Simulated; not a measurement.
# WSeS: the cost of one run

Program: an electronic-structure code. Level of theory: DFT PBE, scalar-relativistic, plane waves, PAW. These are calculated values, not measurements.

1 further run of the same task is left out (set aside as unsound or not needed).

## 1. The structure to begin with

It takes space group Pmm2 (No. 25, orthorhombic). Conventional cell: a = 5.179 Å, b = 6.585 Å, c = 2.107 Å, α = 90.00°, β = 90.00°, γ = 90.00°. W (site symmetry mm2) has 2 W at 2.11 Å as nearest neighbours. Se (site symmetry mm2) has 2 Se at 2.11 Å as nearest neighbours. S (site symmetry mm2) has 2 S at 2.11 Å as nearest neighbours.

Coordinates:

```xyz
3
Lattice="5.1786 0.0000 0.0000 0.0000 6.5852 0.0000 0.0000 0.0000 2.1074" Properties=species:S:1:pos:R:3 pbc="T T T"
W     0.0000    3.2926    1.6117
Se    0.0000    0.0000    0.9754
S     2.5893    0.0000    1.8035
```

Recipe of the guess: random cell by space group and Wyckoff sites (Pmm2, No. 25). The dimensions are guesses.

## 2. The guess as it stands, on a coarse mesh

Input file input.yaml:

```yaml
crystal:
  lattice:
    - [5.17862293, 0.0, 0.0]
    - [0.0, 6.58522229, 0.0]
    - [0.0, 0.0, 2.10735765]
  atoms:
    - { symbol: W, position: [0.0, 0.5, 0.76480365] }
    - { symbol: Se, position: [0.0, 0.0, 0.46284838] }
    - { symbol: S, position: [0.5, 0.0, 0.85581266] }
basis:
  ecutwfc: 420
kpoints:
  mp_grid: { grid: [4, 4, 8] }
hamiltonian:
  xc: pbe
scf:
  occupations: { method: gaussian, width: 0.1 }
  lower_state_search: "off"
output:
  forces: true
  stress: true
  eigenvalues: true
```

The run is started by

```bash
> dft run input.yaml --threads 1 --pin off --max-ram 2560MiB --backend cpu --events-out ev --progress --plain --runs-dir out
```

Q: Estimate wall time and peak memory on 1 thread of AMD EPYC 9R45 (Zen 5), shared host.

About 2.7 s, with a peak of 0.43 GiB.
